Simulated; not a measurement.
# SbI: a trial structure relaxed

The task: take a trial cell of SbI to zero force and stress.

Program: an electronic-structure code. Level of theory: DFT PBE, scalar-relativistic, plane waves, PAW. These are calculated values, not measurements.

## Step 1: The starting structure

The structure is cubic, space group Pm-3m (No. 221). Conventional cell: a = 4.288 Å, b = 4.288 Å, c = 4.288 Å, α = 90.00°, β = 90.00°, γ = 90.00°. Around Sb (site symmetry m-3m) lie 8 I at 3.71 Å. Around I (site symmetry m-3m) lie 8 Sb at 3.71 Å.

Coordinates:

```xyz
2
Lattice="4.2882 0.0000 0.0000 0.0000 4.2882 0.0000 0.0000 0.0000 4.2882" Properties=species:S:1:pos:R:3 pbc="T T T"
Sb    2.1441    2.1441    2.1441
I     0.0000    0.0000    0.0000
```

Recipe of the guess: species swapped into a database cell of DyPd (Pm-3m, No. 221), with I on the Dy sites and Sb on the Pd sites. The dimensions are guesses.

## Step 2: A first look at the guess

Input file input.yaml:

```yaml
crystal:
  lattice:
    - [4.28816713, 0.0, 0.0]
    - [0.0, 4.28816713, 0.0]
    - [0.0, 0.0, 4.28816713]
  atoms:
    - { symbol: Sb, position: [0.5, 0.5, 0.5] }
    - { symbol: I, position: [0.0, 0.0, 0.0] }
basis:
  ecutwfc: 420
kpoints:
  mp_grid: { grid: [4, 4, 4] }
hamiltonian:
  xc: pbe
scf:
  occupations: { method: gaussian, width: 0.1 }
  lower_state_search: "off"
output:
  forces: true
  stress: true
  eigenvalues: true
```

Command:

```
dft run input.yaml --threads 1 --pin off --max-ram 2048MiB --backend cpu --events-out ev --progress --plain --runs-dir out
```

Log, shortened:

```text
Warning: RAYON_NUM_THREADS=1 ignored (pool sized by the plan → 1); use --threads N
[...]
Pseudopotentials: kind: paw
Pseudopotential: Sb, paw, valence charge 15, recommended cutoff 420 eV (normal), Sb.paw
Pseudopotential: I, paw, valence charge 17, recommended cutoff 420 eV (normal), I.paw
Functional definition: PBE
[...]
Crystal: 2 atoms, lattice volume = 78.852 Å³
Basis set: ecut = 420 eV, 1551 PW (Γ), exchange–correlation on 60×60×60 points (8 copies of the dense FFT grid, shifted against one another)
Bands: 20, of which v1, the nominal top of the filled ones, is band 16 counted from 1 (15 counted from 0)
Symmetry: 48 space group operations
Space group: Pm-3m (ITA 221), of the structure as read, at distance tolerance 4.3e-5 Å
k-points: 10 of 64
[...]
SCF iter   1: F=—  HF=-13996.175662 eV  |F-HF|=—  |Δ(HF+E_count)|=         —  Δρ=1.17e-3  dr2=1.43e-3  ethr=1.77e-3  ⟨swp⟩=7.4  Hψ=1050  notcnv=0
[...]
SCF iter   6: F=-13996.174874 eV  HF=-13996.174874 eV  |F-HF|=7.06e-10  |Δ(HF+E_count)|=   3.87e-7  Δρ=4.61e-6  dr2=1.76e-8  ethr=3.13e-10  ⟨swp⟩=6.0  Hψ=1103  notcnv=0
[...]
SCF converged after 6 iterations
Free energy (F): -13996.174874 eV
[...]
E sigma→0 (E₀):  -13996.164890 eV
Entropy (-TS):   -0.019968 eV (-9.984 meV/atom)
Fermi energy:    6.767079 eV
[...]
--- Forces (eV/Å), atoms counted from 1 ---
  atom   1  Sb     0.00000000    -0.00000000     0.00000000
  atom   2  I     -0.00000000     0.00000000    -0.00000000
[...]
--- Stress (GPa, compression-positive) ---
       -4.978628       0.000000      -0.000000
       -0.000000      -4.978628       0.000000
        0.000000       0.000000      -4.978628
  P = ⅓ Tr σ = -4.9786 GPa (-49.786 kbar)
--- Band table (eV; the first three rows and the last of 10) ---
  k-point 0: bands = ["-38.7059", "-38.7059", "-38.7038", "-38.7038", "-38.7038", "-22.9290", "-22.9290", "-22.9245", "-22.9245", "-22.9245", "-6.4918", "-2.0080", "4.0199", "4.0199", "4.0199", "8.2563", "8.2563", "8.2563", "10.3754", "10.3754"]
[...]
```

Wall time 1.5 s (1 thread of Intel Xeon Platinum 8375C at 2.90GHz (Ice Lake), shared host); peak memory 0.37 GiB.

Read-out: pressure -5.0 GPa, largest force 0.00 eV/Å, gap on this mesh none (metal). A cheap, loose relaxation comes first.

## Step 3: A loose first relaxation

Edit input.yaml of step 2 so:

```diff
@@ -21 +21,6 @@
   eigenvalues: true
+relax:
+  adjacent_minimum: "off"
+  f_tol: 0.04
+  max_steps: 70
+  cell: { stress_tol: 0.4 }
```

Command:

```
dft run input.yaml --threads 1 --pin off --max-ram 2048MiB --backend cpu --events-out ev --progress --plain --runs-dir out
```

Log:

```text
Warning: RAYON_NUM_THREADS=1 ignored (pool sized by the plan → 1); use --threads N
Engine: dft, x86_64-unknown-linux-gnu
[... 4 set-up lines as earlier in the session ...]
  parameter kappa = 0.804
  parameter beta = 0.06672455060314922
  exchange = pbe_x(kappa = kappa, mu = beta*pi^2/3)
  correlation = pbe_c(beta = beta)
Crystal: 2 atoms, lattice volume = 78.852 Å³
Basis set: ecut = 420 eV, 1551 PW (Γ), exchange–correlation on 60×60×60 points (8 copies of the dense FFT grid, shifted against one another)
Bands: 20, of which v1, the nominal top of the filled ones, is band 16 counted from 1 (15 counted from 0)
[... 2 set-up lines as earlier in the session ...]
k-points: 10 of 64
Non-local potential: Sb, projectors of the file, l = 0: 2, l = 1: 2, l = 2: 2, l = 3: 2
Non-local potential: I, projectors of the file, l = 0: 2, l = 1: 2, l = 2: 2, l = 3: 2
PAW form: soft (Blöchl's): semilocal exchange-correlation on the pseudo side does not see the compensation charge
PAW one-centre angular grid: Sb, 590 points (default); XC on 64 Gauss nodes
PAW one-centre angular grid: I, 590 points (default); XC on 64 Gauss nodes
Initial density: superposition of atomic densities (neutral atoms: chi_scale 0, normalization atom), corrected by the library's trained network
Initial wavefunctions: pseudopotential atomic-orbital guess
Functional: x = pbe(κ = 0.804, μ = 0.2195149727645171), c = pbe(β = 0.06672455060314922)
SCF iter   1: F=—  HF=-13996.175662 eV  |F-HF|=—  |Δ(HF+E_count)|=         —  Δρ=1.17e-3  dr2=1.43e-3  ethr=1.77e-3  ⟨swp⟩=7.4  Hψ=1050  notcnv=0
preconditioner: auto → Resta (q_TF=auto, 2.348 Å⁻¹)  ε∞=3.9  [insulator: Δε(μ)=0.109 eV  Ē_g=8.580 eV  σ=0.100 eV  W_gap=0.53  n_scr=18 (ndim 8)  ℏωp=14.5 eV  f_vac=0.000  D(μ)=4.00/eV (n_scr^D=32)  ε∞_Penn≈3.9]
SCF iter   2: F=—  HF=-13996.174640 eV  |F-HF|=—  |Δ(HF+E_count)|=   1.02e-3  Δρ=7.88e-4  dr2=4.50e-4  ethr=4.48e-6  ⟨swp⟩=2.4  Hψ=478  notcnv=0
SCF iter   3: F=—  HF=-13996.174743 eV  |F-HF|=—  |Δ(HF+E_count)|=   1.03e-4  Δρ=4.55e-4  dr2=1.52e-4  ethr=1.41e-6  ⟨swp⟩=2.1  Hψ=361  notcnv=0
SCF iter   4: F=—  HF=-13996.174887 eV  |F-HF|=—  |Δ(HF+E_count)|=   1.45e-4  Δρ=1.12e-4  dr2=1.28e-5  ethr=4.75e-7  ⟨swp⟩=2.2  Hψ=360  notcnv=0
SCF iter   5: F=—  HF=-13996.174874 eV  |F-HF|=—  |Δ(HF+E_count)|=   1.29e-5  Δρ=3.30e-5  dr2=8.75e-7  ethr=3.99e-8  ⟨swp⟩=2.0  Hψ=354  notcnv=0
SCF iter   6: F=-13996.174874 eV  HF=-13996.174874 eV  |F-HF|=6.77e-10  |Δ(HF+E_count)|=   3.88e-7  Δρ=4.61e-6  dr2=1.77e-8  ethr=3.13e-10  ⟨swp⟩=6.0  Hψ=1111  notcnv=0
SCF 1 converged in 6 iterations: F = -13996.174874 eV  dr2 = 1.77e-8
relax step   1: F+E_penalty+E_count = -13996.17487388 eV  Δ(F+E_penalty+E_count) = +0.000e0 eV  max|allowed force component| = 5.062e-29 eV/Å  Δτ_max = 0.0000 Å  P = -4.979 GPa  Ω = 78.852 Å³  (6 SCF iters, dr2 threshold 1.00e-7 eV, accepted)
Crystal: 2 atoms, lattice volume = 68.890 Å³
Basis set: ecut = 420 eV, 1357 PW (Γ), exchange–correlation on 60×60×60 points (8 copies of the dense FFT grid, shifted against one another)
Initial density: handed on by an earlier stage of this run
Initial wavefunctions: those handed on with the density
iter 1 solved again at ethr=2.74e-4 eV; its pass at ethr=3.10e-3 eV (dr2=8.78e-2 eV) is discarded
SCF iter   1: F=—  HF=-13996.453691 eV  |F-HF|=—  |Δ(HF+E_count)|=         —  Δρ=5.96e-3  dr2=8.70e-2  ethr=2.74e-4  ⟨swp⟩=1.3  Hψ=1286  notcnv=0
preconditioner: auto → Kerker (q_TF=auto, 2.401 Å⁻¹)  [metal: Δε(μ)=0.051 eV  Ē_g=9.016 eV  σ=0.100 eV  W_gap=0.28  n_scr=18 (ndim 8)  ℏωp=15.5 eV  f_vac=0.000  D(μ)=6.72/eV (n_scr^D=80)]
SCF iter   2: F=—  HF=-13996.436655 eV  |F-HF|=—  |Δ(HF+E_count)|=   1.70e-2  Δρ=2.89e-3  dr2=2.12e-2  ethr=2.72e-4  ⟨swp⟩=1.9  Hψ=221  notcnv=0
SCF iter   3: F=—  HF=-13996.431370 eV  |F-HF|=—  |Δ(HF+E_count)|=   5.28e-3  Δρ=6.32e-4  dr2=4.57e-4  ethr=6.64e-5  ⟨swp⟩=1.9  Hψ=237  notcnv=0
SCF iter   4: F=—  HF=-13996.431412 eV  |F-HF|=—  |Δ(HF+E_count)|=   4.20e-5  Δρ=2.72e-4  dr2=6.84e-5  ethr=1.43e-6  ⟨swp⟩=2.0  Hψ=345  notcnv=0
SCF iter   5: F=—  HF=-13996.431430 eV  |F-HF|=—  |Δ(HF+E_count)|=   1.73e-5  Δρ=5.27e-5  dr2=3.02e-6  ethr=2.14e-7  ⟨swp⟩=2.0  Hψ=266  notcnv=0
SCF iter   6: F=-13996.431432 eV  HF=-13996.431432 eV  |F-HF|=7.08e-8  |Δ(HF+E_count)|=   2.29e-6  Δρ=1.31e-5  dr2=1.19e-7  ethr=6.25e-10  ⟨swp⟩=6.4  Hψ=1152  notcnv=0
SCF 2 converged in 6 iterations: F = -13996.431432 eV  dr2 = 1.19e-7
relax step   2: F+E_penalty+E_count = -13996.43143200 eV  Δ(F+E_penalty+E_count) = -2.566e-1 eV  max|allowed force component| = 1.085e-29 eV/Å  Δτ_max = 0.0000 Å  P = -2.957 GPa  Ω = 68.890 Å³  energy of the carried Pulay correction = +1.321e-3 eV  (6 SCF iters, dr2 threshold 2.00e-7 eV, accepted)
Crystal: 2 atoms, lattice volume = 58.879 Å³
Basis set: ecut = 420 eV, 1189 PW (Γ), exchange–correlation on 60×60×60 points (8 copies of the dense FFT grid, shifted against one another)
iter 1 solved again at ethr=4.10e-4 eV; its pass at ethr=3.10e-3 eV (dr2=1.31e-1 eV) is discarded
SCF iter   1: F=—  HF=-13996.538625 eV  |F-HF|=—  |Δ(HF+E_count)|=         —  Δρ=8.45e-3  dr2=1.30e-1  ethr=4.10e-4  ⟨swp⟩=1.1  Hψ=1325  notcnv=0
preconditioner: auto → Resta (q_TF=auto, 2.465 Å⁻¹)  ε∞=4.0  [insulator: Δε(μ)=0.140 eV  Ē_g=9.633 eV  σ=0.100 eV  W_gap=0.57  n_scr=18 (ndim 8)  ℏωp=16.8 eV  f_vac=0.000  D(μ)=3.90/eV (n_scr^D=32)  ε∞_Penn≈4.0]
SCF iter   2: F=—  HF=-13996.504945 eV  |F-HF|=—  |Δ(HF+E_count)|=   3.37e-2  Δρ=2.30e-3  dr2=9.08e-3  ethr=4.08e-4  ⟨swp⟩=2.4  Hψ=267  notcnv=0
preconditioner: auto → Kerker (q_TF=auto, 2.465 Å⁻¹)  [metal: Δε(μ)=0.093 eV  Ē_g=9.694 eV  σ=0.100 eV  W_gap=0.49  n_scr=18 (ndim 8)  ℏωp=16.8 eV  f_vac=0.000  D(μ)=4.38/eV (n_scr^D=56)]
SCF iter   3: F=—  HF=-13996.502972 eV  |F-HF|=—  |Δ(HF+E_count)|=   1.97e-3  Δρ=7.47e-4  dr2=3.99e-4  ethr=2.84e-5  ⟨swp⟩=2.0  Hψ=294  notcnv=0
SCF iter   4: F=—  HF=-13996.503021 eV  |F-HF|=—  |Δ(HF+E_count)|=   4.91e-5  Δρ=2.64e-4  dr2=5.32e-5  ethr=1.25e-6  ⟨swp⟩=2.2  Hψ=383  notcnv=0
SCF iter   5: F=—  HF=-13996.503036 eV  |F-HF|=—  |Δ(HF+E_count)|=   1.44e-5  Δρ=5.17e-5  dr2=2.00e-6  ethr=1.66e-7  ⟨swp⟩=2.1  Hψ=249  notcnv=0
SCF iter   6: F=—  HF=-13996.503037 eV  |F-HF|=—  |Δ(HF+E_count)|=   7.17e-7  Δρ=1.80e-5  dr2=3.68e-7  ethr=6.25e-10  ⟨swp⟩=8.3  Hψ=1061  notcnv=0
SCF iter   7: F=-13996.503036 eV  HF=-13996.503036 eV  |F-HF|=1.63e-8  |Δ(HF+E_count)|=   9.61e-8  Δρ=4.79e-6  dr2=2.11e-8  ethr=6.25e-10  ⟨swp⟩=5.1  Hψ=772  notcnv=0
SCF 3 converged in 7 iterations: F = -13996.503036 eV  dr2 = 2.11e-8
relax step   3: F+E_penalty+E_count = -13996.50303640 eV  Δ(F+E_penalty+E_count) = -7.160e-2 eV  max|allowed force component| = 3.254e-30 eV/Å  Δτ_max = 0.0000 Å  P = +1.488 GPa  Ω = 58.879 Å³  energy of the carried Pulay correction = +2.842e-3 eV  (7 SCF iters, dr2 threshold 2.00e-7 eV, accepted)
Crystal: 2 atoms, lattice volume = 61.889 Å³
Basis set: ecut = 420 eV, 1213 PW (Γ), exchange–correlation on 60×60×60 points (8 copies of the dense FFT grid, shifted against one another)
iter 1 solved again at ethr=5.12e-5 eV; its pass at ethr=3.10e-3 eV (dr2=1.64e-2 eV) is discarded
SCF iter   1: F=—  HF=-13996.516075 eV  |F-HF|=—  |Δ(HF+E_count)|=         —  Δρ=2.82e-3  dr2=1.57e-2  ethr=5.12e-5  ⟨swp⟩=1.9  Hψ=1316  notcnv=0
preconditioner: auto → Kerker (q_TF=auto, 2.444 Å⁻¹)  [metal: Δε(μ)=0.046 eV  Ē_g=9.505 eV  σ=0.100 eV  W_gap=0.25  n_scr=18 (ndim 8)  ℏωp=16.4 eV  f_vac=0.000  D(μ)=5.93/eV (n_scr^D=80)]
SCF iter   2: F=—  HF=-13996.512818 eV  |F-HF|=—  |Δ(HF+E_count)|=   3.26e-3  Δρ=1.60e-3  dr2=5.29e-3  ethr=4.92e-5  ⟨swp⟩=1.0  Hψ=200  notcnv=0
SCF iter   3: F=—  HF=-13996.511590 eV  |F-HF|=—  |Δ(HF+E_count)|=   1.23e-3  Δρ=3.77e-4  dr2=1.11e-4  ethr=1.65e-5  ⟨swp⟩=2.1  Hψ=250  notcnv=0
SCF iter   4: F=—  HF=-13996.511630 eV  |F-HF|=—  |Δ(HF+E_count)|=   4.03e-5  Δρ=1.28e-4  dr2=2.17e-5  ethr=3.46e-7  ⟨swp⟩=2.1  Hψ=296  notcnv=0
SCF iter   5: F=—  HF=-13996.511628 eV  |F-HF|=—  |Δ(HF+E_count)|=   1.58e-6  Δρ=3.53e-5  dr2=1.29e-6  ethr=6.79e-8  ⟨swp⟩=2.3  Hψ=271  notcnv=0
SCF iter   6: F=-13996.511628 eV  HF=-13996.511628 eV  |F-HF|=2.20e-8  |Δ(HF+E_count)|=   1.77e-8  Δρ=1.13e-5  dr2=1.04e-7  ethr=6.25e-10  ⟨swp⟩=7.4  Hψ=983  notcnv=0
SCF 4 converged in 6 iterations: F = -13996.511628 eV  dr2 = 1.04e-7
relax step   4: F+E_penalty+E_count = -13996.51162836 eV  Δ(F+E_penalty+E_count) = -8.592e-3 eV  max|allowed force component| = 1.844e-29 eV/Å  Δτ_max = 0.0000 Å  P = -0.408 GPa  Ω = 61.889 Å³  energy of the carried Pulay correction = +2.362e-3 eV  (6 SCF iters, dr2 threshold 2.00e-7 eV, accepted)
Crystal: 2 atoms, lattice volume = 61.215 Å³
iter 1 solved again at ethr=2.74e-6 eV; its pass at ethr=3.10e-3 eV (dr2=8.77e-4 eV) is discarded
SCF iter   1: F=—  HF=-13996.512894 eV  |F-HF|=—  |Δ(HF+E_count)|=         —  Δρ=6.39e-4  dr2=7.90e-4  ethr=2.74e-6  ⟨swp⟩=2.3  Hψ=1227  notcnv=0
preconditioner: auto → Kerker (q_TF=auto, 2.449 Å⁻¹)  [metal: Δε(μ)=0.076 eV  Ē_g=9.524 eV  σ=0.100 eV  W_gap=0.41  n_scr=18 (ndim 8)  ℏωp=16.4 eV  f_vac=0.000  D(μ)=5.57/eV (n_scr^D=80)]
SCF iter   2: F=—  HF=-13996.512736 eV  |F-HF|=—  |Δ(HF+E_count)|=   1.58e-4  Δρ=3.45e-4  dr2=2.41e-4  ethr=2.47e-6  ⟨swp⟩=1.0  Hψ=200  notcnv=0
SCF iter   3: F=—  HF=-13996.512681 eV  |F-HF|=—  |Δ(HF+E_count)|=   5.56e-5  Δρ=7.20e-5  dr2=3.45e-6  ethr=7.54e-7  ⟨swp⟩=2.0  Hψ=243  notcnv=0
SCF iter   4: F=—  HF=-13996.512692 eV  |F-HF|=—  |Δ(HF+E_count)|=   1.19e-5  Δρ=2.29e-5  dr2=6.33e-7  ethr=1.08e-8  ⟨swp⟩=2.4  Hψ=344  notcnv=0
SCF iter   5: F=-13996.512692 eV  HF=-13996.512692 eV  |F-HF|=6.53e-9  |Δ(HF+E_count)|=   4.06e-9  Δρ=4.72e-6  dr2=1.71e-8  ethr=6.25e-10  ⟨swp⟩=6.9  Hψ=921  notcnv=0
SCF 5 converged in 5 iterations: F = -13996.512692 eV  dr2 = 1.71e-8
relax step   5: F+E_penalty+E_count = -13996.51269239 eV  Δ(F+E_penalty+E_count) = -1.064e-3 eV  max|allowed force component| = 8.299e-30 eV/Å  Δτ_max = 0.0000 Å  P = -0.043 GPa  Ω = 61.215 Å³  energy of the carried Pulay correction = +2.467e-3 eV  (5 SCF iters, dr2 threshold 2.00e-7 eV, accepted)
Basis set: ecut = 420 eV, 1213 PW (Γ), exchange–correlation on 54×54×54 points (8 copies of the dense FFT grid, shifted against one another)
Initial wavefunctions: pseudopotential atomic-orbital guess (no wavefunctions were taken with the density)
iter 1 solved again at ethr=2.18e-7 eV; its pass at ethr=3.10e-3 eV (dr2=6.98e-5 eV) is discarded
SCF iter   1: F=—  HF=-13996.510540 eV  |F-HF|=—  |Δ(HF+E_count)|=         —  Δρ=1.86e-4  dr2=2.55e-6  ethr=2.18e-7  ⟨swp⟩=3.1  Hψ=1618  notcnv=0
preconditioner: auto → Kerker (q_TF=auto, 2.449 Å⁻¹)  [metal: Δε(μ)=0.073 eV  Ē_g=9.529 eV  σ=0.100 eV  W_gap=0.40  n_scr=18 (ndim 8)  ℏωp=16.4 eV  f_vac=0.000  D(μ)=5.58/eV (n_scr^D=80)]
SCF iter   2: F=—  HF=-13996.510542 eV  |F-HF|=—  |Δ(HF+E_count)|=   1.22e-6  Δρ=9.76e-5  dr2=7.49e-7  ethr=7.96e-9  ⟨swp⟩=2.0  Hψ=351  notcnv=0
SCF iter   3: F=—  HF=-13996.510544 eV  |F-HF|=—  |Δ(HF+E_count)|=   2.31e-6  Δρ=1.06e-5  dr2=1.70e-8  ethr=2.34e-9  ⟨swp⟩=3.0  Hψ=377  notcnv=0
SCF iter   4: F=—  HF=-13996.510544 eV  |F-HF|=—  |Δ(HF+E_count)|=   3.56e-8  Δρ=1.96e-6  dr2=1.77e-9  ethr=5.31e-11  ⟨swp⟩=2.2  Hψ=284  notcnv=0
SCF iter   5: F=-13996.510544 eV  HF=-13996.510544 eV  |F-HF|=3.64e-12  |Δ(HF+E_count)|=  3.09e-10  Δρ=4.47e-7  dr2=1.43e-10  ethr=4.00e-12  ⟨swp⟩=6.0  Hψ=875  notcnv=0
SCF 6 converged in 5 iterations: F = -13996.510544 eV  dr2 = 1.43e-10
relax step   6: F+E_penalty+E_count = -13996.51054404 eV  Δ(F+E_penalty+E_count) = +2.148e-3 eV  max|allowed force component| = 5.009e-29 eV/Å  Δτ_max = 0.0000 Å  P = -0.059 GPa  Ω = 61.215 Å³  stress off target by 5.87e-2 GPa  SCF on the basis re-selected at this cell (its energy is not comparable with the rows above)  (5 SCF iters)
basis re-selected at this cell: Δ(F+E_penalty+E_count) = +2.148e-3 eV, ΔP = -0.016 GPa vs the last step (what re-selecting the basis moved, of the pressure what is left beyond the Pulay correction that the steps carried, after the strain that the cell walked since its last selection, with what the two solves' SCF thresholds leave and, on support functions, any second-order correction that the steps lacked; it is no measure of the basis error at this ecutwfc). The dense FFT grid was sized anew with the basis: this SCF ran on 27×27×27 points, the steps before it on 30×30×30, so part of this shift can come from that change (see relax.cell in the input reference). This SCF's stress stands 5.87e-2 GPa from its target on what of the cell is left free (relax.cell.stress_tol is 4.00e-1 GPa) and its largest allowed force component is 5.01e-29 eV/Å (relax.f_tol is 4.00e-2 eV/Å): within both
SCF converged after 5 iterations
Free energy (F): -13996.510544 eV
Harris-Foulkes:  -13996.510544 eV  (|F-HF|=3.64e-12)
Internal energy: -13996.482621 eV  (E = F + TS)
E sigma→0 (E₀):  -13996.496583 eV
Entropy (-TS):   -0.027923 eV (-13.961 meV/atom)
Fermi energy:    10.524023 eV
--- Per-component energies (eV) ---
  E_band       = -498.003832
  E_kinetic    = 394.202286
  E_local      = -3155.737606  (includes V_loc(G=0)·N_el)
  E_nonlocal   = 268.626181
  E_hartree    = 1561.929448
  E_xc         = -266.036585
  E_vxc        = -224.164175  (∫ρ·V_xc dr)
  E_paw        = -9388.093180  (= ΣΔE_a)
  E_vpaw       = -904.788806  (= ΣTr[D̂ρ^β])
  E_aug_tail   = -0.000005  (compensation charges beyond the density's cutoff)
  E_ewald      = -3411.373160
  E_smearing   = -0.027923  (= −TS)
  E_closure    = 0.000000  (closes the sum)
  Σ components = -13996.510544   (vs F -13996.510544, Δ=0.00e0)
--- Forces (eV/Å), atoms counted from 1 ---
  atom   1  Sb    -0.00000000     0.00000000     0.00000000
  atom   2  I      0.00000000     0.00000000     0.00000000
  max |Σ_I F_I| component: 1.02e-28 eV/Å
--- Stress (GPa, compression-positive) ---
       -0.058727      -0.000000      -0.000000
       -0.000000      -0.058727      -0.000000
       -0.000000      -0.000000      -0.058727
  P = ⅓ Tr σ = -0.0587 GPa (-0.587 kbar)
--- Band table (eV; the first three rows and the last of 10) ---
  k-point 0: bands = ["-35.7709", "-35.7709", "-35.7663", "-35.7663", "-35.7663", "-19.3217", "-19.3217", "-19.3107", "-19.3107", "-19.3107", "-4.2885", "1.7254", "6.8086", "6.8086", "6.8086", "12.8336", "12.8336", "12.8336", "13.1225", "13.1225"]
  k-point 1: bands = ["-35.7709", "-35.7700", "-35.7665", "-35.7665", "-35.7663", "-19.3216", "-19.3160", "-19.3123", "-19.3123", "-19.3106", "-3.9566", "1.0127", "6.7559", "7.2531", "7.2531", "10.6661", "11.8040", "11.8040", "13.6674", "15.8759"]
  k-point 2: bands = ["-35.7709", "-35.7692", "-35.7666", "-35.7666", "-35.7663", "-19.3214", "-19.3139", "-19.3139", "-19.3106", "-19.3102", "-3.5176", "0.1720", "7.6722", "7.9340", "7.9340", "8.4555", "10.6005", "10.6005", "15.0712", "15.6024"]
  k-point 9: bands = ["-35.7682", "-35.7682", "-35.7670", "-35.7670", "-35.7670", "-19.3170", "-19.3170", "-19.3170", "-19.3039", "-19.3039", "-2.7315", "2.0970", "5.9077", "5.9077", "5.9077", "7.6840", "7.6840", "7.6840", "21.6463", "21.6463"]
--- Relaxed structure (5 steps of the walk, 5 accepted, 1 SCFs on fresh bases) ---
  F+E_penalty+E_count = -13996.51054404 eV   max|allowed force component| = 5.009e-29 eV/Å   (the final SCF, on the basis selected at the relaxed cell)
  cell:  # Å, volume = 61.2154 Å³
    - [3.94112510004227, -1.6049416203226963e-33, 1.8617322795743282e-33]
    - [-2.182720603638867e-33, 3.94112510004227, -3.851859888774472e-34]
    - [7.0617431294198645e-34, -3.851859888774472e-34, 3.94112510004227]
  atoms:
    - { symbol: Sb, position: [0.49999999999999994, 0.49999999999999994, 0.49999999999999994] }
    - { symbol: I, position: [1.4970886830634232e-35, -2.61990519530891e-35, 1.0211956689792202e-46] }
```

It took 8.1 s on 1 thread of Intel Xeon Platinum 8375C at 2.90GHz (Ice Lake), shared host; peak memory 0.4 GiB.

The steps of the relaxation:

| step | E - E(step 1) (eV/cell) | largest force component (eV/Å) | pressure (GPa) | volume (Å³) |
| --- | --- | --- | --- | --- |
| 1 | 0.0000 | 0.0000 | -4.98 | 78.85 |
| 2 | -0.2566 | 0.0000 | -2.96 | 68.89 |
| 3 | -0.3282 | 0.0000 | 1.49 | 58.88 |
| 4 | -0.3368 | 0.0000 | -0.41 | 61.89 |
| 5 | -0.3378 | 0.0000 | -0.04 | 61.22 |
| 6 | -0.3357 | 0.0000 | -0.06 | 61.22 |

Step 1 is the start. Step 6 repeats the geometry before it on a plane-wave basis chosen anew for that cell, so its energy need not be comparable with the rows above.

|  | before | after | change |
| --- | --- | --- | --- |
| a (Å) | 4.288 | 3.941 | -8.1 % |
| b (Å) | 4.288 | 3.941 | -8.1 % |
| c (Å) | 4.288 | 3.941 | -8.1 % |
| volume (Å³/atom) | 39.43 | 30.61 | -22.4 % |
| shortest distance (Å) | 3.714 | 3.413 | -8.1 % |
| space group (0.01 Å) | Pm-3m | Pm-3m | same |

Forces and stress were held to the start's 48 operations: a distortion of lower symmetry was not tested.

(Continued in part 2 of 2.)
